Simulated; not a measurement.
# Zr2Ti3N5: a trial structure relaxed, part 2 of 3

The task: take a trial cell of Zr2Ti3N5 to zero force and stress.

DFT PBE, scalar-relativistic, plane waves, PAW. The steps go on from the part before.

**3. Rough relaxation on the coarse mesh**

input.yaml reads:

```yaml
crystal:
  lattice:
    - [-1.6542678, 1.6542678, 11.69743978]
    - [1.6542678, -1.6542678, 11.69743978]
    - [1.6542678, 1.6542678, -11.69743978]
  atoms:
    - { symbol: Zr, position: [0.2, 0.2, 0.0] }
    - { symbol: Zr, position: [0.8, 0.8, 0.0] }
    - { symbol: Ti, position: [0.0, 0.0, 0.0], spin: 1.0 }
    - { symbol: Ti, position: [0.6, 0.6, 0.0], spin: 1.0 }
    - { symbol: Ti, position: [0.4, 0.4, 0.0], spin: 1.0 }
    - { symbol: "N", position: [0.1, 0.1, 0.0] }
    - { symbol: "N", position: [0.7, 0.7, 0.0] }
    - { symbol: "N", position: [0.3, 0.3, 0.0] }
    - { symbol: "N", position: [0.9, 0.9, 0.0] }
    - { symbol: "N", position: [0.5, 0.5, 0.0] }
basis:
  ecutwfc: 420
kpoints:
  mp_grid: { grid: [8, 8, 8] }
hamiltonian:
  xc: pbe
scf:
  occupations: { method: gaussian, width: 0.1 }
  lower_state_search: "off"
output:
  forces: true
  stress: true
  eigenvalues: true
  populations: true
magnetization:
  spin_polarized: true
relax:
  adjacent_minimum: "off"
  f_tol: 0.04
  max_steps: 70
  cell: { stress_tol: 0.4 }
```

The run is started by

```sh
$ dft run input.yaml --threads 4 --pin off --max-ram 8192MiB --backend cpu --events-out ev --progress --plain --runs-dir out
```

The program printed:

```text
Warning: RAYON_NUM_THREADS=4 ignored (pool sized by the plan → 4); use --threads N
basis.fft_grid_basis auto: the FFT boxes are laid along the combinations [[1, 0, 1], [0, 1, 1], [0, 0, 1]] of the cell's own vectors, 3.309, 3.309 and 11.929 Å long. The dense box has 24×24×80 points. Along the cell's own vectors, as sized, it would have 80×80×80, 11.11 times as many. Of the 16 symmetry operations that the crystal satisfies within crystal.symmetry.tolerance (time reversal apart; of a slab, those that keep its plane) the dense box along the cell's own vectors carries 16, and the one as laid loses 12 of those. basis.fft_grid_basis: typed keeps the cell's own vectors: state it where this run's energies or levels are differenced outside the engine with another run's, or held beside a run that keeps those vectors.
Engine: dft, x86_64-unknown-linux-gnu
Pseudopotentials: kind: paw
Pseudopotential: Zr, paw, valence charge 12, recommended cutoff 420 eV (normal), Zr.paw
Pseudopotential: Ti, paw, valence charge 12, recommended cutoff 420 eV (normal), Ti.paw
Pseudopotential: N, paw, valence charge 5, recommended cutoff 420 eV (normal), N.paw
Functional definition: PBE
  parameter kappa = 0.804
  parameter beta = 0.06672455060314922
  exchange = pbe_x(kappa = kappa, mu = beta*pi^2/3)
  correlation = pbe_c(beta = beta)
Crystal: 10 atoms, lattice volume = 128.045 Å³
Basis set: ecut = 420 eV, 2515 PW (Γ), FFT grids on a1+a3, a2+a3, a3, exchange–correlation on 48×48×160 points (8 copies of the dense FFT grid, shifted against one another)
Bands: 54, of which v1, the nominal top of the filled ones, is band 43 counted from 1 (42 counted from 0)
Symmetry: 16 space group operations
Space group: I4/mmm (ITA 139), of the structure as read, at distance tolerance 5.0e-5 Å
Magnetic group: BNS 139.531 (UNI 1191), of the structure as read, at distance tolerance 5.0e-5 Å
k-points: 59 of 512
Non-local potential: Zr, projectors of the file, l = 0: 3, l = 1: 2, l = 2: 2, l = 3: 2
Non-local potential: Ti, projectors of the file, l = 0: 3, l = 1: 2, l = 2: 3, l = 3: 1
Non-local potential: N, projectors of the file, l = 0: 2, l = 1: 2, l = 2: 1
PAW form: soft (Blöchl's): semilocal exchange-correlation on the pseudo side does not see the compensation charge
PAW one-centre angular grid: Zr, 590 points (default); XC on 64 Gauss nodes
PAW one-centre angular grid: Ti, 590 points (default); XC on 64 Gauss nodes
PAW one-centre angular grid: N, 110 points (default); XC on 64 Gauss nodes
Initial density: superposition of atomic densities (chi_scale 0.1, normalization cell, long waves 20 % of neutral atoms (reshape's long-wave potential 1.20 eV rms, cloud 2.46 Å wide))
Starting moments: Σ|m| = 3 μB on 3 of 10 sites
Initial wavefunctions: pseudopotential atomic-orbital guess
Functional: x = pbe(κ = 0.804, μ = 0.2195149727645171), c = pbe(β = 0.06672455060314922)
SCF iter   1: F=—  HF=-17805.504151 eV  |F-HF|=—  |Δ(HF+E_count)|=         —  Δρ=7.89e-2 (↑7.89e-2 ↓3.24e-2)  dr2=9.98e1  dr2_m=1.60e0  M=0.328 μB ∫|m|=0.762 μB  β_m=0.30  ethr=3.10e-3  ⟨swp⟩=4.6  Hψ=23793  notcnv=0
preconditioner: auto → Kerker (q_TF=auto, 2.548 Å⁻¹)  [metal: Δε(μ)=0.041 eV  Ē_g=8.215 eV  σ=0.100 eV  W_gap=0.23  n_scr=32 (ndim 8)  ℏωp=22.0 eV  f_vac=0.000  D(μ)=2.02/eV (n_scr^D=6)]
spin=Collinear: Kerker preconditioning applied to the charge; magnetization (m = ρ↑ − ρ↓) channel mixes plain (no charge-response kernel on spin).
SCF iter   2: F=—  HF=-17802.099657 eV  |F-HF|=—  |Δ(HF+E_count)|=    3.40e0  Δρ=3.74e-2 (↑3.74e-2 ↓2.48e-2)  dr2=3.46e1  dr2_m=5.74e-1  M=0.735 μB ∫|m|=1.027 μB  β_m=0.30  ethr=3.10e-3  ⟨swp⟩=3.1  Hψ=13052  notcnv=0  defer=470
SCF iter   3: F=—  HF=-17800.996937 eV  |F-HF|=—  |Δ(HF+E_count)|=    1.10e0  Δρ=2.40e-2 (↑1.61e-2 ↓2.40e-2)  dr2=4.11e0  dr2_m=2.13e-1  M=0.850 μB ∫|m|=1.130 μB  β_m=0.30  ethr=3.10e-3  ⟨swp⟩=4.3  Hψ=12761  notcnv=0  defer=308
SCF iter   4: F=—  HF=-17800.800468 eV  |F-HF|=—  |Δ(HF+E_count)|=   1.96e-1  Δρ=1.51e-2 (↑1.32e-2 ↓1.51e-2)  dr2=3.28e0  dr2_m=1.32e-1  M=0.801 μB ∫|m|=1.037 μB  β_m=0.30  ethr=3.10e-3  ⟨swp⟩=3.2  Hψ=9449  notcnv=0  defer=320
SCF iter   5: F=—  HF=-17800.648201 eV  |F-HF|=—  |Δ(HF+E_count)|=   1.52e-1  Δρ=1.16e-2 (↑9.44e-3 ↓1.16e-2)  dr2=2.75e-1  dr2_m=7.81e-2  M=0.802 μB ∫|m|=0.970 μB  β_m=0.30  ethr=3.10e-3  ⟨swp⟩=3.2  Hψ=8560  notcnv=0  defer=306
SCF iter   6: F=—  HF=-17800.595784 eV  |F-HF|=—  |Δ(HF+E_count)|=   5.24e-2  Δρ=7.17e-3 (↑7.13e-3 ↓7.17e-3)  dr2=1.01e-1  dr2_m=5.06e-2  M=0.758 μB ∫|m|=0.904 μB  β_m=0.30  ethr=3.23e-4  ⟨swp⟩=2.9  Hψ=11990  notcnv=0  defer=313
SCF iter   7: F=—  HF=-17800.596264 eV  |F-HF|=—  |Δ(HF+E_count)|=   4.79e-4  Δρ=6.71e-3 (↑6.71e-3 ↓5.00e-3)  dr2=1.61e-2  dr2_m=3.65e-2  M=0.690 μB ∫|m|=0.820 μB  β_m=0.30  ethr=1.19e-4  ⟨swp⟩=2.1  Hψ=7182  notcnv=0  defer=311
SCF iter   8: F=—  HF=-17800.603060 eV  |F-HF|=—  |Δ(HF+E_count)|=   6.80e-3  Δρ=5.24e-3 (↑3.93e-3 ↓5.24e-3)  dr2=2.54e-2  dr2_m=2.32e-2  M=0.653 μB ∫|m|=0.768 μB  β_m=0.30  ethr=1.90e-5  ⟨swp⟩=2.3  Hψ=12204  notcnv=0  defer=311
Mixer restart at iter 8: flushing history
spin-set hold released at iteration 8 (site moments contracting): the magnetisation degrees of freedom join the quasi-Newton model from the next iteration; the mixer history was flushed
SCF iter   9: F=—  HF=-17800.605430 eV  |F-HF|=—  |Δ(HF+E_count)|=   2.37e-3  Δρ=3.93e-3 (↑3.93e-3 ↓3.77e-3)  dr2=3.15e-3  dr2_m=1.69e-2  M=0.605 μB ∫|m|=0.708 μB  β_m=0.64  ethr=1.90e-5  ⟨swp⟩=2.1  Hψ=7500  notcnv=0  defer=311
SCF iter  10: F=—  HF=-17800.611333 eV  |F-HF|=—  |Δ(HF+E_count)|=   5.90e-3  Δρ=3.03e-3 (↑3.03e-3 ↓2.63e-3)  dr2=7.19e-3  dr2_m=8.50e-3  M=0.513 μB ∫|m|=0.595 μB  β_m=0.82  ethr=3.71e-6  ⟨swp⟩=2.1  Hψ=9351  notcnv=0  defer=311
SCF iter  11: F=—  HF=-17800.620516 eV  |F-HF|=—  |Δ(HF+E_count)|=   9.18e-3  Δρ=2.86e-3 (↑2.10e-3 ↓2.86e-3)  dr2=4.55e-2  dr2_m=1.49e-3  M=0.369 μB ∫|m|=0.413 μB  β_m=0.24  ethr=3.71e-6  ⟨swp⟩=2.8  Hψ=12587  notcnv=0  defer=306  recentre
SCF iter  12: F=—  HF=-17800.614669 eV  |F-HF|=—  |Δ(HF+E_count)|=   5.85e-3  Δρ=2.01e-3 (↑2.01e-3 ↓1.83e-3)  dr2=2.39e-4  dr2_m=4.28e-3  M=0.425 μB ∫|m|=0.486 μB  β_m=0.55  ethr=3.71e-6  ⟨swp⟩=2.5  Hψ=12318  notcnv=0  defer=305
SCF iter  13: F=—  HF=-17800.619764 eV  |F-HF|=—  |Δ(HF+E_count)|=   5.09e-3  Δρ=5.38e-4 (↑3.93e-4 ↓5.38e-4)  dr2=1.84e-4  dr2_m=2.27e-4  M=0.192 μB ∫|m|=0.207 μB  β_m=0.78  ethr=2.81e-7  ⟨swp⟩=3.1  Hψ=13433  notcnv=0  defer=289
SCF iter  14: F=—  HF=-17800.620743 eV  |F-HF|=—  |Δ(HF+E_count)|=   9.79e-4  Δρ=2.20e-4 (↑2.20e-4 ↓1.84e-4)  dr2=7.47e-5  dr2_m=3.36e-5  M=0.059 μB ∫|m|=0.060 μB  β_m=0.82  ethr=2.16e-7  ⟨swp⟩=2.7  Hψ=11940  notcnv=0  defer=290
SCF iter  15: F=—  HF=-17800.620750 eV  |F-HF|=—  |Δ(HF+E_count)|=   7.33e-6  Δρ=1.07e-4 (↑1.03e-4 ↓1.07e-4)  dr2=1.84e-5  dr2_m=1.01e-5  M=0.017 μB ∫|m|=0.020 μB  β_m=0.91  ethr=8.79e-8  ⟨swp⟩=2.1  Hψ=10895  notcnv=0  defer=290
SCF iter  16: F=—  HF=-17800.620768 eV  |F-HF|=—  |Δ(HF+E_count)|=   1.82e-5  Δρ=5.75e-5 (↑5.75e-5 ↓4.05e-5)  dr2=1.92e-5  dr2_m=1.77e-6  M=-0.003 μB ∫|m|=0.006 μB  β_m=0.95  ethr=2.16e-8  ⟨swp⟩=2.1  Hψ=11280  notcnv=0  defer=290
SCF iter  17: F=—  HF=-17800.620771 eV  |F-HF|=—  |Δ(HF+E_count)|=   2.48e-6  Δρ=5.19e-5 (↑5.19e-5 ↓2.32e-5)  dr2=1.08e-5  dr2_m=4.96e-7  M=-0.001 μB ∫|m|=0.003 μB  β_m=0.86  ethr=2.16e-8  ⟨swp⟩=2.0  Hψ=8330  notcnv=0  defer=290
SCF iter  18: F=—  HF=-17800.620770 eV  |F-HF|=—  |Δ(HF+E_count)|=   3.71e-7  Δρ=1.46e-5 (↑1.46e-5 ↓1.05e-5)  dr2=8.14e-7  dr2_m=1.46e-7  M=0.001 μB ∫|m|=0.002 μB  β_m=0.93  ethr=1.27e-8  ⟨swp⟩=1.9  Hψ=7449  notcnv=0  defer=290
iter 19 did not close the SCF: its close was put off for a magnetic moment that had not settled (scf_convergence_deferred on its scf_iter line)
SCF iter  19: F=-17800.620771 eV  HF=-17800.620771 eV  |F-HF|=5.59e-8  |Δ(HF+E_count)|=   1.60e-7  Δρ=6.24e-6 (↑6.24e-6 ↓5.03e-6)  dr2=8.10e-8  dr2_m=2.39e-8  M=-0.000 μB ∫|m|=0.001 μB  β_m=0.97  ethr=1.18e-10  ⟨swp⟩=11.6  Hψ=29449  notcnv=0
iter 20 did not close the SCF: its close was put off for a magnetic moment that had not settled (scf_convergence_deferred on its scf_iter line)
SCF iter  20: F=-17800.620771 eV  HF=-17800.620771 eV  |F-HF|=7.17e-8  |Δ(HF+E_count)|=   2.42e-8  Δρ=5.21e-6 (↑5.21e-6 ↓3.80e-6)  dr2=8.51e-8  dr2_m=9.12e-9  M=0.000 μB ∫|m|=0.000 μB  β_m=0.90  ethr=9.53e-11  ⟨swp⟩=2.0  Hψ=19967  notcnv=0
SCF iter  21: F=—  HF=-17800.620771 eV  |F-HF|=—  |Δ(HF+E_count)|=   7.79e-9  Δρ=4.51e-6 (↑2.92e-6 ↓4.51e-6)  dr2=1.40e-7  dr2_m=1.70e-9  M=0.000 μB ∫|m|=0.000 μB  β_m=0.69  ethr=9.53e-11  ⟨swp⟩=2.0  Hψ=8821  notcnv=0
iter 22 did not close the SCF: its close was put off for a magnetic moment that had not settled (scf_convergence_deferred on its scf_iter line)
SCF iter  22: F=-17800.620771 eV  HF=-17800.620771 eV  |F-HF|=1.17e-9  |Δ(HF+E_count)|=   6.92e-9  Δρ=1.30e-6 (↑1.30e-6 ↓8.03e-7)  dr2=2.26e-9  dr2_m=9.95e-10  M=-0.000 μB ∫|m|=0.000 μB  β_m=0.75  ethr=9.53e-11  ⟨swp⟩=2.0  Hψ=16788  notcnv=0
iter 23 did not close the SCF: its close was put off for a magnetic moment that had not settled (scf_convergence_deferred on its scf_iter line)
SCF iter  23: F=-17800.620771 eV  HF=-17800.620771 eV  |F-HF|=1.65e-9  |Δ(HF+E_count)|=   1.51e-9  Δρ=4.80e-7 (↑4.80e-7 ↓4.25e-7)  dr2=1.88e-9  dr2_m=1.25e-10  M=-0.000 μB ∫|m|=0.000 μB  β_m=0.71  ethr=2.66e-12  ⟨swp⟩=1.0  Hψ=17429  notcnv=0
SCF iter  24: F=-17800.620771 eV  HF=-17800.620771 eV  |F-HF|=8.88e-10  |Δ(HF+E_count)|=  1.24e-10  Δρ=2.41e-7 (↑1.63e-7 ↓2.41e-7)  dr2=9.40e-10  dr2_m=1.86e-11  M=0.000 μB ∫|m|=0.000 μB  ethr=2.21e-12  ⟨swp⟩=1.0  Hψ=16066  notcnv=0
WARN: the starting moments were not kept: the SCF closed with an absolute magnetisation of 2.3e-5 μB, where they sum to 3 μB in size (3 sites). That is at most 0.1 of that sum. Measured as dr2_m measures the in/out step, that magnetisation stands 9.3e-11 eV from none, at or under the dr2_threshold of 1.0e-7 eV: it is no larger than a step whose dr2_m would equal this threshold. The system may hold no moment; this SCF shows only that its start led to no more than that. To try another start: raise the starting moments (crystal.atoms[].spin, magnetization.per_species, magnetization.initial_magnetization, or on a non-collinear deck that types none of these the spinor_matrix: blocks that start its atoms; where the total moment is fixed, keep their sum and leave initial_magnetization as it is; typed ones take the place of any that the run laid by itself, positive ones on a crystal's lanthanoids without a Hubbard term where scf.initial_density.shell_occupations: [] is typed) or, if the notice of its spin-set hold's release reads "site moments contracting" or "site moments show no strong build", lengthen the hold (scf.mixing.spin_hold: { on: { confirm: 4 } }). Each may lead to a state that holds a moment. A second SCF, from the converged charge density, with the starting moments and any scf.initial_density.shell_occupations laid on it anew, would have followed, and was not run: the deck does not ask for one (magnetization.retry_lost_moments is false, the default). To let it run, set magnetization.retry_lost_moments: true and run the deck again, where that key's refused combinations let it; where memory then withholds it, that run's warning says so.
SCF 1 converged in 24 iterations: F = -17800.620771 eV  dr2 = 9.40e-10
relax step   1: F+E_penalty+E_count = -17800.62077063 eV  Δ(F+E_penalty+E_count) = +0.000e0 eV  max|allowed force component| = 9.070e-1 eV/Å  Δτ_max = 0.0000 Å  P = -30.762 GPa  Ω = 128.045 Å³  (24 SCF iters, dr2 threshold 1.00e-7 eV, accepted)
[... from here on, the SCF cycles and remarks between the steps are left out ...]
relax step   2: F+E_penalty+E_count = -17803.07351197 eV  Δ(F+E_penalty+E_count) = -2.453e0 eV  max|allowed force component| = 7.551e-1 eV/Å  Δτ_max = 0.0494 Å  P = -6.571 GPa  Ω = 110.436 Å³  energy of the carried Pulay correction = +4.124e-2 eV  (13 SCF iters, dr2 threshold 1.00e-6 eV, accepted)
relax step   3: F+E_penalty+E_count = -17803.32484139 eV  Δ(F+E_penalty+E_count) = -2.513e-1 eV  max|allowed force component| = 1.892e-1 eV/Å  Δτ_max = 0.0993 Å  P = +5.410 GPa  Ω = 105.350 Å³  energy of the carried Pulay correction = +5.432e-2 eV  (11 SCF iters, dr2 threshold 1.00e-6 eV, accepted)
relax step   4: F+E_penalty+E_count = -17803.35739689 eV  Δ(F+E_penalty+E_count) = -3.256e-2 eV  max|allowed force component| = 1.464e-1 eV/Å  Δτ_max = 0.0118 Å  P = -0.150 GPa  Ω = 107.535 Å³  energy of the carried Pulay correction = +4.863e-2 eV  (10 SCF iters, dr2 threshold 1.00e-6 eV, accepted)
relax step   5: F+E_penalty+E_count = -17803.35970330 eV  Δ(F+E_penalty+E_count) = -2.306e-3 eV  max|allowed force component| = 2.970e-2 eV/Å  Δτ_max = 0.0147 Å  P = -0.009 GPa  Ω = 107.545 Å³  energy of the carried Pulay correction = +4.860e-2 eV  (8 SCF iters, dr2 threshold 1.00e-6 eV, accepted)
relax step   6: F+E_penalty+E_count = -17803.33605889 eV  Δ(F+E_penalty+E_count) = +2.364e-2 eV  max|allowed force component| = 2.916e-2 eV/Å  Δτ_max = 0.0000 Å  P = -0.347 GPa  Ω = 107.545 Å³  stress off target by 4.52e-1 GPa  SCF on the basis re-selected at this cell (its energy is not comparable with the rows above)  (7 SCF iters)
relax step   7: F+E_penalty+E_count = -17803.33675209 eV  Δ(F+E_penalty+E_count) = -6.932e-4 eV  max|allowed force component| = 3.561e-3 eV/Å  Δτ_max = 0.0042 Å  P = -0.009 GPa  Ω = 107.399 Å³  energy of the carried Pulay correction = +3.977e-4 eV  (7 SCF iters, dr2 threshold 5.10e-7 eV, accepted)
relax step   8: F+E_penalty+E_count = -17803.33633370 eV  Δ(F+E_penalty+E_count) = +4.184e-4 eV  max|allowed force component| = 3.786e-3 eV/Å  Δτ_max = 0.0000 Å  P = -0.013 GPa  Ω = 107.399 Å³  stress off target by 1.63e-2 GPa  SCF on the basis re-selected at this cell (its energy is not comparable with the rows above)  (4 SCF iters)
basis re-selected at this cell: Δ(F+E_penalty+E_count) = +4.184e-4 eV, ΔP = -0.004 GPa vs the last step (what re-selecting the basis moved, of the pressure what is left beyond the Pulay correction that the steps carried, after the strain that the cell walked since its last selection, with what the two solves' SCF thresholds leave and, on support functions, any second-order correction that the steps lacked; it is no measure of the basis error at this ecutwfc). This SCF's stress stands 1.63e-2 GPa from its target on what of the cell is left free (relax.cell.stress_tol is 4.00e-1 GPa) and its largest allowed force component is 3.79e-3 eV/Å (relax.f_tol is 4.00e-2 eV/Å): within both
SCF converged after 4 iterations
Magnetization: 0.0000 μB (42.5000 up, 42.5000 down)
Absolute magnetization: 0.0000 μB (∫|ρ↑−ρ↓|, with the PAW one-centre terms)
Spin contamination: 0.0000 ħ² per cell (⟨S²⟩ above its minimum at these occupations)
Per-site moments (μB) at R_I (Å): [(1.493619464064533e-7, 0.9087929878222767), (1.4936194639342558e-7, 0.9087929878222752), (1.4584477466768963e-6, 0.8587198958016886), (2.417867815400949e-6, 0.8472764480692752), (2.4178678154202567e-6, 0.8472764480692752), (-4.0337217578457077e-7, 0.8587198958016886), (3.461154986517782e-8, 0.9125945097649868), (3.461154986559559e-8, 0.9125945097649868), (-4.0337217579630917e-7, 0.8587198958016916), (-4.676466655402709e-7, 0.8472764480692752)]
Free energy (F): -17803.336334 eV
Harris-Foulkes:  -17803.336334 eV  (|F-HF|=3.01e-9)
Internal energy: -17803.311864 eV  (E = F + TS)
E sigma→0 (E₀):  -17803.324099 eV
Entropy (-TS):   -0.024470 eV (-2.447 meV/atom)
Fermi energy:    16.988203 eV
--- Per-component energies (eV) ---
  E_band       = -352.310035
  E_kinetic    = 2152.305246
  E_local      = -3851.541760  (includes V_loc(G=0)·N_el)
  E_nonlocal   = 400.937635
  E_hartree    = 1426.414425
  E_xc         = -927.179301
  E_vxc        = -1144.739396  (∫ρ·V_xc dr)
  E_paw        = -9682.651665  (= ΣΔE_a)
  E_vpaw       = -762.102102  (= ΣTr[D̂ρ^β])
  E_aug_tail   = 0.001012  (compensation charges beyond the density's cutoff)
  E_ewald      = -7321.597456
  E_smearing   = -0.024470  (= −TS)
  E_closure    = -0.000000  (closes the sum)
  Σ components = -17803.336334   (vs F -17803.336334, Δ=0.00e0)
--- Forces (eV/Å), atoms counted from 1 ---
  atom   1  Zr    -0.00000000     0.00000000    -0.00378600
  atom   2  Zr     0.00000000    -0.00000000     0.00378600
  atom   3  Ti     0.00000000     0.00000000     0.00000000
  atom   4  Ti     0.00000000     0.00000000     0.00104166
  atom   5  Ti     0.00000000     0.00000000    -0.00104166
  atom   6  N      0.00000000     0.00000000     0.00313963
  atom   7  N     -0.00000000     0.00000000    -0.00036818
  atom   8  N      0.00000000     0.00000000     0.00036818
  atom   9  N      0.00000000     0.00000000    -0.00313963
  atom  10  N     -0.00000000     0.00000000     0.00000000
  max |Σ_I F_I| component: 6.10e-20 eV/Å
--- Stress (GPa, compression-positive) ---
       -0.016280      -0.000000       0.000000
       -0.000000      -0.016280       0.000000
        0.000000       0.000000      -0.005559
  P = ⅓ Tr σ = -0.0127 GPa (-0.127 kbar)
--- Band table (eV; the first three rows and the last of 118) ---
  k-point 0 ↑: bands = ["-40.8769", "-40.8542", "-40.7797", "-32.3677", "-32.2796", "-17.2788", "-17.1579", "-17.1016", "-17.1016", "-17.0470", "-17.0470", "-16.9603", "-16.9456", "-16.9456", "-10.8448", "-10.3608", "-10.2369", "-10.2369", "-10.0859", "-10.0859", "0.3953", "1.1166", "1.1509", "1.3950", "1.6846", "11.3244", "11.4095", "11.5326", "11.5584", "13.5385", "13.5385", "13.6765", "13.6765", "13.8498", "13.8788", "13.8788", "13.9794", "13.9794", "14.2175", "14.6517", "14.6765", "14.6765", "15.2990", "15.5184", "16.4733", "16.4733", "16.5950", "17.4521", "17.6947", "17.8514", "18.3436", "18.3796", "18.3796", "18.9308"]
[... 3 lines left out ...]
--- Relaxed structure (6 steps of the walk, 6 accepted, 2 SCFs on fresh bases) ---
  F+E_penalty+E_count = -17803.33633370 eV   max|allowed force component| = 3.786e-3 eV/Å   (the final SCF, on the basis selected at the relaxed cell)
  cell:  # Å, volume = 107.3987 Å³
    - [-1.5643079784208473, 1.5643079784208473, 10.97222114932706]
    - [1.5643079784208473, -1.5643079784208473, 10.97222114932706]
    - [1.5643079784208473, 1.5643079784208473, -10.97222114932706]
  atoms:
    - { symbol: Zr, position: [0.19526036066722355, 0.19526036066722355, 9.389927568150236e-33] }
    - { symbol: Zr, position: [0.8047396393327764, 0.8047396393327764, 1.1455580880441872e-32] }
    - { symbol: Ti, position: [1.1388931633735335e-19, 1.1388931633736095e-19, 6.541145021112448e-33] }
    - { symbol: Ti, position: [0.5936001691233203, 0.5936001691233203, -9.8174195430009e-33] }
    - { symbol: Ti, position: [0.4063998308766796, 0.4063998308766796, -9.748544785844966e-33] }
    - { symbol: N, position: [0.09486434759251838, 0.09486434759251838, -6.1263233234268e-34] }
    - { symbol: N, position: [0.696142889555315, 0.696142889555315, -2.832711858749067e-33] }
    - { symbol: N, position: [0.3038571104446846, 0.3038571104446846, -3.8532843274195895e-33] }
    - { symbol: N, position: [0.9051356524074813, 0.9051356524074813, 2.344257597422052e-33] }
    - { symbol: N, position: [0.49999999999999994, 0.49999999999999994, 1.1955335205722721e-32] }
--- Löwdin populations: 10 sites ---
  site symbol       q [e]    m [muB]
     0     Zr     11.2529     0.0000
     1     Zr     11.2529     0.0000
     2     Ti     11.1308     0.0000
     3     Ti     11.1213     0.0000
     4     Ti     11.1213     0.0000
     5      N      5.7869    -0.0000
     6      N      5.7202     0.0000
     7      N      5.7202     0.0000
     8      N      5.7869    -0.0000
     9      N      5.7854    -0.0000
  spilling = 0.003780 (of n_electrons = 85.000000)
```

Wall time 77 s (4 threads of Intel Xeon 6975P-C (Granite Rapids), shared host); peak memory 1 GiB.

Step by step:

```csv
step,energy from step 1 (eV/cell),largest force component (eV/Å),pressure (GPa),volume (Å³)
1,0.0000,0.9070,-30.76,128.04
2,-2.4527,0.7551,-6.57,110.44
3,-2.7041,0.1892,5.41,105.35
4,-2.7366,0.1464,-0.15,107.54
5,-2.7389,0.0297,-0.01,107.55
6,-2.7153,0.0292,-0.35,107.55
7,-2.7160,0.0036,-0.01,107.40
8,-2.7156,0.0038,-0.01,107.40
```

Step 1 is the start. Steps 6, 8 each repeat the geometry before them on a plane-wave basis chosen anew, so the energy can jump there without any move.

Lengths and angles in the start's conventional setting:

|  | before | after | change |
| --- | --- | --- | --- |
| a (Å) | 3.309 | 3.129 | -5.4 % |
| b (Å) | 3.309 | 3.129 | -5.4 % |
| c (Å) | 23.395 | 21.944 | -6.2 % |
| volume (Å³/atom) | 12.80 | 10.74 | -16.1 % |
| shortest distance (Å) | 2.339 | 2.054 | -12.2 % |
| space group (0.01 Å) | I4/mmm | I4/mmm | same |

Forces and stress were held to the start's 16 operations: a distortion of lower symmetry was not tested.

Site by site:

```
atom  Löwdin electrons
 Zr1             11.25
 Zr2             11.25
 Ti3             11.13
 Ti4             11.12
 Ti5             11.12
  N6              5.79
  N7              5.72
  N8              5.72
  N9              5.79
 N10              5.79
```

The Löwdin counts miss 0.32 of the 85 electrons, which the atomic orbitals do not span, so they are no charges.

(Part 2 of 3 ends here.)
